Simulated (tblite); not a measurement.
# C5H10O (tetrahydropyran): GFN2-xTB

What is the electronic atomisation energy of C5H10O (tetrahydropyran) at GFN2-xTB? 

Program for the calculation: tblite 0.8.0.

10 further runs of the same task are left out: 10 set aside as unsound or not needed.

**1. The molecule**

C5H10O has 16 atoms, charge 0, and is taken as a singlet. SMILES: `C1CCOCC1`. The shape was relaxed beforehand at GFN2-xTB. The six-membered ring is boat-like, not the chair, which as a rule lies lower.

Bond lengths: C1–C2 1.526 Å, C2–C3 1.538 Å, C3–O4 1.412 Å, O4–C5 1.408 Å, C1–C6 1.531 Å, C5–C6 1.542 Å, C1–H7 1.090 Å, C1–H8 1.092 Å, C2–H9 1.092 Å, C2–H10 1.090 Å, C3–H11 1.093 Å, C3–H12 1.102 Å, C5–H13 1.101 Å, C5–H14 1.092 Å, C6–H15 1.090 Å, C6–H16 1.091 Å. Some angles: C1–C2–C3 108.6°, C2–C1–C6 109.0°, C2–C3–O4 112.6°, C3–O4–C5 112.2°, O4–C5–C6 111.7°, C1–C6–C5 109.2°, C1–C2–H9 109.1°, C1–C2–H10 111.0°, C3–C2–H9 110.4°, C3–C2–H10 109.8°.

**2. The harmonic vibrations at GFN2-xTB**

start.xyz

```xyz
16

C     -0.387121     0.074387     1.201001
C      1.063479    -0.079630     0.754220
C      1.101205    -0.987172    -0.487139
O     -0.133762    -1.023202    -1.170453
C     -0.722204     0.251396    -1.275555
C     -1.176614     0.784537     0.097919
H     -0.448528     0.637192     2.132988
H     -0.810002    -0.917625     1.370420
H      1.471118     0.905414     0.517219
H      1.672273    -0.513832     1.547171
H      1.297627    -2.024696    -0.206821
H      1.896093    -0.655378    -1.174594
H     -0.007959     0.949276    -1.738635
H     -1.570241     0.129928    -1.952126
H     -2.243059     0.608664     0.240205
H     -1.002293     1.860739     0.144170
```

xtb_job.py

```python
import json
import numpy as np
from tblite.interface import Calculator
from tblite.interface import symbols_to_numbers
from ase.data import atomic_masses

symbols = list(map(str, np.loadtxt("start.xyz", skiprows=2, usecols=0, dtype=str, ndmin=1)))
numbers = np.array(symbols_to_numbers(symbols))
positions = np.loadtxt("start.xyz", skiprows=2, usecols=(1, 2, 3), ndmin=2) / 0.52917721

xtb = Calculator("GFN2-xTB", numbers, positions, charge=0, uhf=0)
xtb.set("verbosity", 0)
xtb.set("accuracy", 0.01)
result = xtb.singlepoint()
h = 0.005  # bohr
n = positions.size
H, D = np.zeros((n, n)), np.zeros((n, 3))
for a in range(n):
    g, d = [], []
    for sign in (1, -1):
        x = positions.ravel().copy()
        x[a] += sign * h
        xtb.update(x.reshape(-1, 3))
        y = xtb.singlepoint()
        g.append(y.get('gradient').ravel())
        d.append(y.get('dipole'))
    H[a], D[a] = (g[0] - g[1]) / (2 * h), (d[0] - d[1]) / (2 * h)
mass = np.repeat(atomic_masses[numbers], 3)
H = (H + H.T) / 2 / np.sqrt(np.outer(mass, mass))
# project out translations and rotations
com = positions - atomic_masses[numbers] @ positions / atomic_masses[numbers].sum()
T = [np.tile(v, len(numbers)) for v in np.eye(3)] + [np.cross(com, v).ravel() for v in np.eye(3)]
U, sv, _ = np.linalg.svd((np.array(T) * np.sqrt(mass)).T)
Q = U[:, (sv > 1e-3 * sv.max()).sum():]
w, V = np.linalg.eigh(Q.T @ H @ Q)
freq = np.sign(w) * np.sqrt(np.abs(w)) * 5140.487
inten = (((Q @ V).T / np.sqrt(mass)) @ D) ** 2
inten = inten.sum(axis=1) * 974.88
print(f"E = {result.get('energy'):.8f} Eh, max gradient {np.abs(result.get('gradient')).max():.2e} Eh/bohr")
print("mode   frequency/cm^-1   IR/(km/mol)")
for i, (v, s) in enumerate(zip(freq, inten), 1):
    print(f"{i:4d} {v:14.2f} {s:14.3f}")
zpe = freq[freq > 0].sum() / 2 / 219474.63
print(f"imaginary modes: {(freq < -10).sum()}, zero-point energy {zpe:.6f} Eh = {zpe * 27.211386:.4f} eV")
out = {k: np.asarray(result.get(k)).tolist() for k in ("energy", "gradient", "charges", "dipole", "orbital-energies", "orbital-occupations")}
out.update(symbols=symbols, positions=(positions * 0.529177210903).tolist(), frequencies=freq.tolist(), intensities=inten.tolist(), zpe=zpe)
json.dump(out, open("results.json", "w"))
```

Launch:

```
python xtb_job.py
```

The log of the run:

```text
E = -19.87082854 Eh, max gradient 2.67e-05 Eh/bohr
mode   frequency/cm^-1   IR/(km/mol)
   1          86.04          1.106
   2         249.22          0.477
   3         291.20          7.984
   4         436.79          3.049
   5         488.30          0.008
   6         640.90          6.841
   7         807.11          4.429
   8         853.24          4.610
   9         900.40          4.811
  10         940.43          4.323
  11         945.21         23.750
  12         975.22          2.290
  13        1001.16          3.026
  14        1080.67         38.326
  15        1094.63         34.362
  16        1131.04          6.923
  17        1154.88         10.484
  18        1167.24          0.410
  19        1194.54         14.906
  20        1223.72          1.895
  21        1241.98          1.718
  22        1278.28          7.652
  23        1319.37          0.399
  24        1325.58          1.570
  25        1334.37          3.323
  26        1339.60         18.666
  27        1346.80          4.574
  28        1470.16          0.127
  29        1475.02          0.663
  30        1482.86          0.301
  31        1491.43          0.357
  32        1501.41          0.746
  33        2840.22         66.622
  34        2856.05         74.448
  35        2966.08          7.515
  36        2974.39         29.299
  37        2976.64          8.696
  38        2980.67         17.603
  39        2991.65         87.153
  40        2994.49         55.067
  41        3000.96         87.956
  42        3002.90         50.545
imaginary modes: 0, zero-point energy 0.143189 Eh = 3.8964 eV
```

It took 0.5 s on 1 thread of Arm Neoverse V2, shared host.

**3. The C atom: the energy at GFN2-xTB**

calc.py

```python
import json
import numpy as np
from ase import Atom, Atoms
from tblite.ase import TBLite
from ase.units import Debye

atoms = Atoms([
    Atom("C", (0.000000, 0.000000, 0.000000)),
])
start = atoms.get_positions()

atoms.calc = TBLite(
    method="GFN2-xTB",
    multiplicity=3,
    accuracy=0.1,
    spin_polarization=1.0,
)
print(f"E: {atoms.get_potential_energy():.6f} eV")
print(f"Dipole: {np.linalg.norm(atoms.get_dipole_moment()) / Debye:.4f} D")
print("Charges:", np.round(atoms.get_charges(), 4))
json.dump(dict(energy=atoms.get_potential_energy(), forces=atoms.get_forces().tolist(), dipole=atoms.get_dipole_moment().tolist(), charges=atoms.get_charges().tolist(),
               symbols=atoms.get_chemical_symbols(), start=start.tolist(), final=atoms.positions.tolist()), open("results.json", "w"))
```

Run the same way, it converges to -1.83865 Eh (log not shown).

**4. The H atom: a single-point energy at GFN2-xTB**

start.xyz

```xyz
1

H      0.000000     0.000000     0.000000
```

xtb_job.py

```python
"""GFN2-xTB single point"""
import json
import numpy as np
from tblite.interface import Calculator
from tblite.interface import symbols_to_numbers

symbols = list(map(str, np.loadtxt("start.xyz", skiprows=2, usecols=0, dtype=str, ndmin=1)))
numbers = np.array(symbols_to_numbers(symbols))
positions = np.loadtxt("start.xyz", skiprows=2, usecols=(1, 2, 3), ndmin=2) / 0.5291772

calculator = Calculator("GFN2-xTB", numbers, positions, charge=0, uhf=1)
calculator.set("accuracy", 0.1)
calculator.add("spin-polarization", 1.0)
sp = calculator.singlepoint()

print(f"E(total): {sp.get('energy') * 627.5095:.8f} kcal/mol")
eps = np.atleast_2d(sp.get("orbital-energies")) * 27.211386
occ = np.atleast_2d(sp.get("orbital-occupations"))
filled = occ.sum(axis=0) if eps.shape[0] == 1 else occ[0]
homo = np.nonzero(filled > 0.5)[0].max()
print("  MO   occupation   energy/eV")
for i in range(max(0, homo - 4), min(eps.shape[1], homo + 5)):
    print(f"{i + 1:4d} {filled[i]:10.4f} {eps[0, i]:12.4f}")
mu = sp.get("dipole") * 2.541746
print(f"Dipole moment: {np.linalg.norm(mu):.4f} D, components " + " ".join(f"{c:.4f}" for c in mu))
q = sp.get("charges")
print("Charges:", " ".join(f"{s}{i + 1}={c:+.4f}" for i, (s, c) in enumerate(zip(symbols, q))))
out = {k: np.asarray(sp.get(k)).tolist() for k in ("energy", "gradient", "charges", "dipole", "orbital-energies", "orbital-occupations")}
out.update(symbols=symbols, positions=(positions * 0.529177210903).tolist())
json.dump(out, open("results.json", "w"))
```

Run the same way, it converges to -0.42930 Eh (log not shown).

**5. The O atom: a single-point energy at GFN2-xTB**

job.py

```python
import json
import numpy as np
from ase import Atoms
from ase.units import Bohr
from tblite.ase import TBLite
from ase.units import kJ, mol as mol_
from ase.units import Debye

molecule = Atoms(["O"], positions=Bohr * np.array([
    [0.000000, 0.000000, 0.000000],
]))
start = molecule.get_positions()

molecule.calc = TBLite(
    method="GFN2-xTB",
    charge=0,
    multiplicity=3,
    accuracy=0.1,
    spin_polarization=1.0,
    verbosity=0,
)
print(f"Potential energy: {molecule.get_potential_energy() / (kJ / mol_):.6f} kJ/mol")
print(f"Dipole: {np.linalg.norm(molecule.get_dipole_moment()) / Debye:.4f} D")
for a, q in zip(molecule, molecule.get_charges()):
    print(f"{a.symbol}{a.index + 1} {q:+.4f}")
json.dump(dict(energy=molecule.get_potential_energy(), forces=molecule.get_forces().tolist(), dipole=molecule.get_dipole_moment().tolist(), charges=molecule.get_charges().tolist(),
               symbols=molecule.get_chemical_symbols(), start=start.tolist(), final=molecule.positions.tolist()), open("results.json", "w"))
```

Run the same way, it converges to -3.82331 Eh (log not shown).

**6. Outcome**

At GFN2-xTB:

| quantity | value |
| --- | --- |
| molecule: total energy | -19.87083 Eh |
| molecule: dipole moment | 1.69 D |
| molecule: HOMO energy | -10.56 eV |
| molecule: LUMO energy | 0.92 eV |
| molecule: HOMO–LUMO gap | 11.48 eV |
| molecule: largest force on an atom | 0.002 eV/Å |
| molecule: lowest harmonic wavenumber | 86 cm⁻¹ |
| molecule: highest harmonic wavenumber | 3003 cm⁻¹ |
| molecule: zero-point energy | 375.9 kJ/mol |
| C atom: total energy | -1.83865 Eh |
| C atom: dipole moment | 0.00 D |
| C atom: largest force on an atom | 0.000 eV/Å |
| H atom: total energy | -0.42930 Eh |
| H atom: dipole moment | 0.00 D |
| H atom: HOMO energy (as the program lists it) | -12.66 eV |
| H atom: largest force on an atom | 0.000 eV/Å |
| O atom: total energy | -3.82331 Eh |
| O atom: dipole moment | 0.00 D |
| O atom: largest force on an atom | 0.000 eV/Å |
| electronic atomisation energy | 69.698 eV |

What this shows: Taking the molecule apart into free atoms costs 69.70 eV (6725 kJ/mol), before zero-point energy and without spin-orbit coupling. Tight-binding and semi-empirical models aren't fitted to free atoms, so this value can be far from the true one. All 42 modes (molecule) are real, so the shape is a minimum at this level.
